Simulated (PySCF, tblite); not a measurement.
# C2GeN2: diradical character, part 3 of 4

tblite 0.8.0 and PySCF 2.14.0. Atoms count from 0. Earlier steps stand in the parts before.

## Step 13: Diradical character: CASSCF and SC-NEVPT2/def2-SVP (2,2), geometry of multiplicity 1

What the job is given:

```
{"job": {"kind": "cas", "basis": "def2-SVP", "active": "magnetic"}, "charge": 0, "high_spin_multiplicity": 3}
Ge     0.108638     1.313046     0.110906
C     -1.397348     0.063894    -0.184589
N     -2.374459    -0.540076    -0.365628
N      1.368939    -0.059588     0.217997
C      2.311475    -0.771470     0.315842
```

With the program's defaults for keys left out, this is: CASSCF and SC-NEVPT2/def2-SVP spin states, gas phase.

Log:

```text
start orbitals: natural orbitals of the high-spin HF determinant (converged)
active space: 2 electrons in 2 orbitals, 28 closed; orbitals optimised for multiplicities 3 1
macro   0  E = -2259.5161865132  dE =  0.000e+00  |g| = 1.414e-01
macro   1  E = -2259.5200246174  dE = -3.838e-03  |g| = 4.957e-02
macro   2  E = -2259.5205706405  dE = -5.460e-04  |g| = 3.521e-02
macro   3  E = -2259.5206580715  dE = -8.743e-05  |g| = 1.477e-02
macro   4  E = -2259.5206821341  dE = -2.406e-05  |g| = 8.656e-03
macro   5  E = -2259.5206868731  dE = -4.739e-06  |g| = 3.565e-03
macro   6  E = -2259.5206876860  dE = -8.129e-07  |g| = 9.067e-04
macro   7  E = -2259.5206878963  dE = -2.104e-07  |g| = 3.901e-04
macro   8  E = -2259.5206879294  dE = -3.307e-08  |g| = 2.194e-04
CASSCF converged, mean energy = -2259.5206879294
2S+1 = 3  root 0  E(CAS) = -2259.47932663  E(NEVPT2) = -2260.19924018  occupations 1.000 1.000
2S+1 = 1  root 0  E(CAS) = -2259.56204923  E(NEVPT2) = -2260.28797125  occupations 1.936 0.064
2S+1 = 1  root 1  E(CAS) = -2259.35298142  E(NEVPT2) = -2260.13008001  occupations 1.000 1.000
2S+1 = 1  root 2  E(CAS) = -2259.20241687  E(NEVPT2) = -2259.97714543  occupations 1.936 0.064
D(spin-spin) = -0.2325 cm-1, E/D = 0.116
D(spin-orbit) = -1.0330 cm-1, D(total) = -0.8772 cm-1, E/D = 0.117
```

Wall time 2.9 s (1 thread of Intel Xeon 6975P-C, shared host); peak memory 0.4 GiB.

Key values:

| quantity | value |
| --- | --- |
| low less high spin (NEVPT2) | -55.7 kcal/mol |
| diradical index y0 | 0.06 |
| zero-field D | -0.877 cm⁻¹ |

## Step 14: Diradical character: CASSCF and SC-NEVPT2/def2-SVP (4,4), geometry of multiplicity 1

What the job is given:

```
{"job": {"kind": "cas", "basis": "def2-SVP", "active": "natural", "max": 8}, "charge": 0, "high_spin_multiplicity": 3}
Ge     0.108638     1.313046     0.110906
C     -1.397348     0.063894    -0.184589
N     -2.374459    -0.540076    -0.365628
N      1.368939    -0.059588     0.217997
C      2.311475    -0.771470     0.315842
```

Level: CASSCF and SC-NEVPT2/def2-SVP spin states, gas phase.

Log:

```text
start orbitals: natural orbitals of the high-spin HF determinant (converged)
active space: 4 electrons in 4 orbitals, 27 closed; orbitals optimised for multiplicities 3 1
macro   0  E = -2259.5443158716  dE =  0.000e+00  |g| = 1.527e-01
macro   1  E = -2259.5490106301  dE = -4.695e-03  |g| = 5.056e-02
macro   2  E = -2259.5495265180  dE = -5.159e-04  |g| = 2.807e-02
macro   3  E = -2259.5495786025  dE = -5.208e-05  |g| = 1.152e-02
macro   4  E = -2259.5495915970  dE = -1.299e-05  |g| = 3.535e-03
macro   5  E = -2259.5495936521  dE = -2.055e-06  |g| = 1.746e-03
macro   6  E = -2259.5495939478  dE = -2.958e-07  |g| = 8.806e-04
macro   7  E = -2259.5495940284  dE = -8.059e-08  |g| = 2.141e-04
CASSCF converged, mean energy = -2259.5495940284
2S+1 = 3  root 0  E(CAS) = -2259.50797415  E(NEVPT2) = -2260.19812878  occupations 1.934 1.001 1.000 0.065
2S+1 = 3  root 1  E(CAS) = -2259.36255446  E(NEVPT2) = -2260.07725413  occupations 1.961 1.007 1.000 0.033
2S+1 = 1  root 0  E(CAS) = -2259.59121390  E(NEVPT2) = -2260.28628224  occupations 1.937 1.930 0.079 0.054
2S+1 = 1  root 1  E(CAS) = -2259.38634301  E(NEVPT2) = -2260.12997157  occupations 1.926 1.001 1.000 0.072
2S+1 = 1  root 2  E(CAS) = -2259.27422736  E(NEVPT2) = -2259.97257414  occupations 1.521 1.061 1.000 0.418
D(spin-spin) = -0.2309 cm-1, E/D = 0.112
D(spin-orbit) = -6.1929 cm-1, D(total) = -6.0392 cm-1, E/D = 0.017
```

Run time: 1.9 s. Hardware: 1 thread of Intel Xeon 6975P-C, shared host; peak memory 0.4 GiB.

Key values:

| quantity | value |
| --- | --- |
| low less high spin (NEVPT2) | -55.3 kcal/mol |
| diradical index y0 | 0.08 |
| zero-field D | -6.039 cm⁻¹ |

## Step 15: Diradical character: CASSCF and SC-NEVPT2/def2-SVP (6,6), geometry of multiplicity 1

What the job is given:

```
{"job": {"kind": "cas", "basis": "def2-SVP", "active": "natural", "max": 8, "thr": 0.006, "orbitals": "average"}, "charge": 0, "high_spin_multiplicity": 3}
Ge     0.108638     1.313046     0.110906
C     -1.397348     0.063894    -0.184589
N     -2.374459    -0.540076    -0.365628
N      1.368939    -0.059588     0.217997
C      2.311475    -0.771470     0.315842
```

With the program's defaults for keys left out, this is: CASSCF and SC-NEVPT2/def2-SVP spin states, gas phase.

Log:

```text
start orbitals: natural orbitals of the high-spin HF determinant (converged)
active space: 6 electrons in 6 orbitals, 26 closed; orbitals optimised for multiplicities 3 1
macro   0  E = -2259.5937362262  dE =  0.000e+00  |g| = 1.788e-01
macro   1  E = -2259.6028709173  dE = -9.135e-03  |g| = 5.757e-02
macro   2  E = -2259.6038069146  dE = -9.360e-04  |g| = 2.903e-02
macro   3  E = -2259.6038871399  dE = -8.023e-05  |g| = 1.382e-02
macro   4  E = -2259.6039235436  dE = -3.640e-05  |g| = 5.453e-03
macro   5  E = -2259.6039385553  dE = -1.501e-05  |g| = 3.543e-03
macro   6  E = -2259.6039441608  dE = -5.606e-06  |g| = 2.469e-03
macro   7  E = -2259.6039458431  dE = -1.682e-06  |g| = 1.889e-03
macro   8  E = -2259.6039463540  dE = -5.110e-07  |g| = 7.974e-04
macro   9  E = -2259.6039464763  dE = -1.222e-07  |g| = 3.213e-04
macro  10  E = -2259.6039464989  dE = -2.258e-08  |g| = 9.971e-05
CASSCF converged, mean energy = -2259.6039464989
2S+1 = 3  root 0  E(CAS) = -2259.56300457  E(NEVPT2) = -2260.19084233  occupations 1.934 1.931 1.001 1.001 0.068 0.065
2S+1 = 3  root 1  E(CAS) = -2259.39875694  E(NEVPT2) = -2260.08583441  occupations 1.958 1.840 1.086 0.910 0.165 0.042
2S+1 = 1  root 0  E(CAS) = -2259.64488843  E(NEVPT2) = -2260.27833767  occupations 1.939 1.932 1.930 0.077 0.067 0.054
2S+1 = 1  root 1  E(CAS) = -2259.44131998  E(NEVPT2) = -2260.12309361  occupations 1.931 1.931 1.002 1.001 0.068 0.067
2S+1 = 1  root 2  E(CAS) = -2259.36485380  E(NEVPT2) = -2260.07155805  occupations 1.914 1.904 1.022 1.010 0.078 0.071
D(spin-spin) = -0.2298 cm-1, E/D = 0.114
D(spin-orbit) = -6.2521 cm-1, D(total) = -6.0988 cm-1, E/D = 0.017
```

Wall time 1.9 s (1 thread of Intel Xeon 6975P-C, shared host); peak memory 0.4 GiB.

From this job:

| quantity | value |
| --- | --- |
| low less high spin (NEVPT2) | -54.9 kcal/mol |
| diradical index y0 | 0.08 |
| zero-field D | -6.099 cm⁻¹ |

## Step 16: Diradical character: HF/def2-SVP, geometry of multiplicity 1

What the job is given:

```
{"job": {"kind": "bs", "xc": "HF", "basis": "def2-SVP", "rks": true, "grid": 1}, "charge": 0, "high_spin_multiplicity": 3}
Ge     0.108638     1.313046     0.110906
C     -1.397348     0.063894    -0.184589
N     -2.374459    -0.540076    -0.365628
N      1.368939    -0.059588     0.217997
C      2.311475    -0.771470     0.315842
```

Level: HF/def2-SVP high-spin, broken-symmetry and restricted single points, gas phase.

Log:

```text
high-spin state, multiplicity 3
final grid: 57440 points
cycle   1  E = -2259.3382788097  dE = -1.579e-01  |g| = 3.771e-01  |ddm| = 2.081e+00
cycle   2  E = -2259.4158578107  dE = -7.758e-02  |g| = 3.280e-01  |ddm| = 6.525e-01
cycle   3  E = -2259.4695762441  dE = -5.372e-02  |g| = 7.872e-02  |ddm| = 3.033e-01
cycle   4  E = -2259.4815188423  dE = -1.194e-02  |g| = 3.688e-02  |ddm| = 2.023e-01
cycle   5  E = -2259.4841344555  dE = -2.616e-03  |g| = 1.786e-02  |ddm| = 9.757e-02
cycle   6  E = -2259.4848340123  dE = -6.996e-04  |g| = 9.675e-03  |ddm| = 5.064e-02
cycle   7  E = -2259.4850631619  dE = -2.291e-04  |g| = 6.262e-03  |ddm| = 2.672e-02
cycle   8  E = -2259.4851638502  dE = -1.007e-04  |g| = 4.307e-03  |ddm| = 1.620e-02
cycle   9  E = -2259.4852399700  dE = -7.612e-05  |g| = 3.355e-03  |ddm| = 1.484e-02
cycle  10  E = -2259.4852926595  dE = -5.269e-05  |g| = 2.991e-03  |ddm| = 1.070e-02
cycle  11  E = -2259.4853636500  dE = -7.099e-05  |g| = 2.657e-03  |ddm| = 1.517e-02
cycle  12  E = -2259.4854499852  dE = -8.634e-05  |g| = 2.305e-03  |ddm| = 2.095e-02
cycle  13  E = -2259.4855423264  dE = -9.234e-05  |g| = 1.900e-03  |ddm| = 2.731e-02
cycle  14  E = -2259.4855924245  dE = -5.010e-05  |g| = 1.584e-03  |ddm| = 1.879e-02
cycle  15  E = -2259.4856306589  dE = -3.823e-05  |g| = 1.172e-03  |ddm| = 1.927e-02
cycle  16  E = -2259.4856544684  dE = -2.381e-05  |g| = 6.296e-04  |ddm| = 1.973e-02
cycle  17  E = -2259.4856588622  dE = -4.394e-06  |g| = 3.790e-04  |ddm| = 8.116e-03
cycle  18  E = -2259.4856595876  dE = -7.254e-07  |g| = 2.540e-04  |ddm| = 2.468e-03
cycle  19  E = -2259.4856599208  dE = -3.332e-07  |g| = 1.470e-04  |ddm| = 1.515e-03
cycle  20  E = -2259.4856600252  dE = -1.044e-07  |g| = 8.927e-05  |ddm| = 9.598e-04
cycle  21  E = -2259.4856600523  dE = -2.707e-08  |g| = 6.312e-05  |ddm| = 2.738e-04
cycle  22  E = -2259.4856600697  dE = -1.746e-08  |g| = 3.790e-05  |ddm| = 2.614e-04
cycle  23  E = -2259.4856600766  dE = -6.899e-09  |g| = 2.267e-05  |ddm| = 1.841e-04
converged SCF energy = -2259.4856600766

broken-symmetry state, M_S = 0, start: spins of the second site flipped
final grid: 28016 points
cycle   1  E = -2259.5171881766  dE = -5.716e-02  |g| = 7.329e-02  |ddm| = 3.965e-01
cycle   2  E = -2259.5344963266  dE = -1.731e-02  |g| = 4.533e-02  |ddm| = 2.094e-01
cycle   3  E = -2259.5456614117  dE = -1.117e-02  |g| = 2.686e-02  |ddm| = 2.488e-01
cycle   4  E = -2259.5482198845  dE = -2.558e-03  |g| = 1.896e-02  |ddm| = 9.557e-02
cycle   5  E = -2259.5507473597  dE = -2.527e-03  |g| = 1.056e-02  |ddm| = 1.538e-01
cycle   6  E = -2259.5515750655  dE = -8.277e-04  |g| = 6.571e-03  |ddm| = 9.353e-02
cycle   7  E = -2259.5519860136  dE = -4.109e-04  |g| = 3.911e-03  |ddm| = 7.677e-02
cycle   8  E = -2259.5521890030  dE = -2.030e-04  |g| = 2.745e-03  |ddm| = 6.113e-02
cycle   9  E = -2259.5523152139  dE = -1.262e-04  |g| = 2.010e-03  |ddm| = 5.836e-02
cycle  10  E = -2259.5523836508  dE = -6.844e-05  |g| = 1.470e-03  |ddm| = 4.965e-02
cycle  11  E = -2259.5524214621  dE = -3.781e-05  |g| = 1.044e-03  |ddm| = 4.586e-02
cycle  12  E = -2259.5524366583  dE = -1.520e-05  |g| = 7.188e-04  |ddm| = 3.290e-02
cycle  13  E = -2259.5524416577  dE = -4.999e-06  |g| = 4.704e-04  |ddm| = 1.952e-02
cycle  14  E = -2259.5524426964  dE = -1.039e-06  |g| = 3.479e-04  |ddm| = 3.825e-03
cycle  15  E = -2259.5524432460  dE = -5.496e-07  |g| = 2.338e-04  |ddm| = 1.472e-03
cycle  16  E = -2259.5524435370  dE = -2.910e-07  |g| = 1.245e-04  |ddm| = 1.967e-03
cycle  17  E = -2259.5524435835  dE = -4.646e-08  |g| = 7.248e-05  |ddm| = 1.141e-03
cycle  18  E = -2259.5524436037  dE = -2.024e-08  |g| = 3.922e-05  |ddm| = 3.832e-04
cycle  19  E = -2259.5524436129  dE = -9.204e-09  |g| = 2.904e-05  |ddm| = 2.529e-04
converged SCF energy = -2259.5524436129

<S^2> high spin = 2.0825, broken symmetry = 0.0000
E(HS) - E(BS) = 14657.29 cm-1
J_noodleman = -14657.29 cm-1
J_unprojected = -7328.65 cm-1
J_yamaguchi = -7038.21 cm-1

restricted closed-shell singlet
final grid: 28016 points
cycle   1  E = -2259.5514349078  dE = -9.438e-03  |g| = 4.754e-02  |ddm| = 3.161e-01
cycle   2  E = -2259.5521298462  dE = -6.949e-04  |g| = 2.879e-02  |ddm| = 7.105e-02
cycle   3  E = -2259.5523191430  dE = -1.893e-04  |g| = 9.943e-03  |ddm| = 2.309e-02
cycle   4  E = -2259.5524045976  dE = -8.545e-05  |g| = 6.003e-03  |ddm| = 1.755e-02
cycle   5  E = -2259.5524317966  dE = -2.720e-05  |g| = 2.545e-03  |ddm| = 8.936e-03
cycle   6  E = -2259.5524422243  dE = -1.043e-05  |g| = 8.726e-04  |ddm| = 7.405e-03
cycle   7  E = -2259.5524434127  dE = -1.188e-06  |g| = 3.525e-04  |ddm| = 2.465e-03
cycle   8  E = -2259.5524436114  dE = -1.988e-07  |g| = 1.411e-04  |ddm| = 1.038e-03
cycle   9  E = -2259.5524436403  dE = -2.888e-08  |g| = 7.151e-05  |ddm| = 3.786e-04
cycle  10  E = -2259.5524436453  dE = -4.955e-09  |g| = 4.108e-05  |ddm| = 1.285e-04
converged SCF energy = -2259.5524436453
```

It took 1.8 s on 1 thread of Intel Xeon 6975P-C, shared host; peak memory 0.4 GiB.

The broken-symmetry state collapsed to a closed shell, so its J has no meaning.

In short:

| quantity | value |
| --- | --- |
| closed shell less high spin | -41.9 kcal/mol |

## Step 17: Diradical character: BHandHLYP/def2-SVP, geometry of multiplicity 1

What the job is given:

```
{"job": {"kind": "bs", "xc": "BHandHLYP", "basis": "def2-SVP", "rks": true, "grid": 1}, "charge": 0, "high_spin_multiplicity": 3}
Ge     0.108638     1.313046     0.110906
C     -1.397348     0.063894    -0.184589
N     -2.374459    -0.540076    -0.365628
N      1.368939    -0.059588     0.217997
C      2.311475    -0.771470     0.315842
```

Method: BHandHLYP/def2-SVP high-spin, broken-symmetry and restricted single points, gas phase.

Log:

```text
high-spin state, multiplicity 3
final grid: 28016 points
cycle   1  E = -2262.0224304750  dE = -1.683e-02  |g| = 6.368e-02  |ddm| = 3.045e-01
cycle   2  E = -2262.0242524095  dE = -1.822e-03  |g| = 5.201e-02  |ddm| = 1.133e-01
cycle   3  E = -2262.0251675753  dE = -9.152e-04  |g| = 1.425e-02  |ddm| = 3.952e-02
cycle   4  E = -2262.0255479314  dE = -3.804e-04  |g| = 1.286e-02  |ddm| = 3.417e-02
cycle   5  E = -2262.0258442430  dE = -2.963e-04  |g| = 6.432e-03  |ddm| = 2.814e-02
cycle   6  E = -2262.0260098324  dE = -1.656e-04  |g| = 4.299e-03  |ddm| = 2.653e-02
cycle   7  E = -2262.0260633043  dE = -5.347e-05  |g| = 3.253e-03  |ddm| = 1.313e-02
cycle   8  E = -2262.0260947691  dE = -3.146e-05  |g| = 1.221e-03  |ddm| = 1.195e-02
cycle   9  E = -2262.0261027221  dE = -7.953e-06  |g| = 7.127e-04  |ddm| = 6.897e-03
cycle  10  E = -2262.0261042981  dE = -1.576e-06  |g| = 3.424e-04  |ddm| = 2.872e-03
cycle  11  E = -2262.0261047606  dE = -4.625e-07  |g| = 1.483e-04  |ddm| = 1.619e-03
cycle  12  E = -2262.0261048513  dE = -9.071e-08  |g| = 7.769e-05  |ddm| = 6.428e-04
cycle  13  E = -2262.0261048709  dE = -1.959e-08  |g| = 5.704e-05  |ddm| = 2.892e-04
cycle  14  E = -2262.0261048775  dE = -6.615e-09  |g| = 3.329e-05  |ddm| = 1.779e-04
converged SCF energy = -2262.0261048775

broken-symmetry state, M_S = 0, start: spins of the second site flipped
final grid: 28016 points
cycle   1  E = -2262.0890495986  dE = -7.504e-02  |g| = 6.459e-02  |ddm| = 5.987e-01
cycle   2  E = -2262.1054635698  dE = -1.641e-02  |g| = 3.952e-02  |ddm| = 2.611e-01
cycle   3  E = -2262.1107274880  dE = -5.264e-03  |g| = 4.341e-02  |ddm| = 1.486e-01
cycle   4  E = -2262.1148164814  dE = -4.089e-03  |g| = 1.886e-02  |ddm| = 1.357e-01
cycle   5  E = -2262.1172996164  dE = -2.483e-03  |g| = 1.047e-02  |ddm| = 1.567e-01
cycle   6  E = -2262.1181149931  dE = -8.154e-04  |g| = 6.013e-03  |ddm| = 1.169e-01
cycle   7  E = -2262.1182106824  dE = -9.569e-05  |g| = 2.875e-03  |ddm| = 3.574e-02
cycle   8  E = -2262.1182296222  dE = -1.894e-05  |g| = 1.206e-03  |ddm| = 1.555e-02
cycle   9  E = -2262.1182324177  dE = -2.796e-06  |g| = 5.488e-04  |ddm| = 3.451e-03
cycle  10  E = -2262.1182332830  dE = -8.653e-07  |g| = 3.327e-04  |ddm| = 1.762e-03
cycle  11  E = -2262.1182335849  dE = -3.019e-07  |g| = 1.713e-04  |ddm| = 1.082e-03
cycle  12  E = -2262.1182337147  dE = -1.298e-07  |g| = 7.029e-05  |ddm| = 8.051e-04
cycle  13  E = -2262.1182337249  dE = -1.020e-08  |g| = 7.334e-05  |ddm| = 2.315e-04
cycle  14  E = -2262.1182337295  dE = -4.587e-09  |g| = 2.487e-05  |ddm| = 1.356e-04
converged SCF energy = -2262.1182337295

<S^2> high spin = 2.0117, broken symmetry = 0.0000
E(HS) - E(BS) = 20219.95 cm-1
J_noodleman = -20219.95 cm-1
J_unprojected = -10109.97 cm-1
J_yamaguchi = -10051.34 cm-1

restricted closed-shell singlet
final grid: 28016 points
cycle   1  E = -2262.1173094421  dE = -5.525e-03  |g| = 6.126e-02  |ddm| = 3.003e-01
cycle   2  E = -2262.1163318824  dE =  9.776e-04  |g| = 9.363e-02  |ddm| = 1.039e-01
cycle   3  E = -2262.1181872207  dE = -1.855e-03  |g| = 1.182e-02  |ddm| = 6.490e-02
cycle   4  E = -2262.1182255282  dE = -3.831e-05  |g| = 3.584e-03  |ddm| = 1.003e-02
cycle   5  E = -2262.1182317398  dE = -6.212e-06  |g| = 1.922e-03  |ddm| = 5.034e-03
cycle   6  E = -2262.1182333428  dE = -1.603e-06  |g| = 9.764e-04  |ddm| = 2.698e-03
cycle   7  E = -2262.1182337066  dE = -3.637e-07  |g| = 1.753e-04  |ddm| = 1.177e-03
cycle   8  E = -2262.1182337284  dE = -2.180e-08  |g| = 5.333e-05  |ddm| = 3.336e-04
cycle   9  E = -2262.1182337304  dE = -2.000e-09  |g| = 2.395e-05  |ddm| = 1.112e-04
converged SCF energy = -2262.1182337304
```

Run time: 6.2 s. Hardware: 1 thread of Intel Xeon 6975P-C, shared host; peak memory 0.4 GiB.

The broken-symmetry state collapsed to a closed shell, so its J has no meaning.

Key values:

| quantity | value |
| --- | --- |
| closed shell less high spin | -57.8 kcal/mol |

(Part 3 of 4 ends here.)
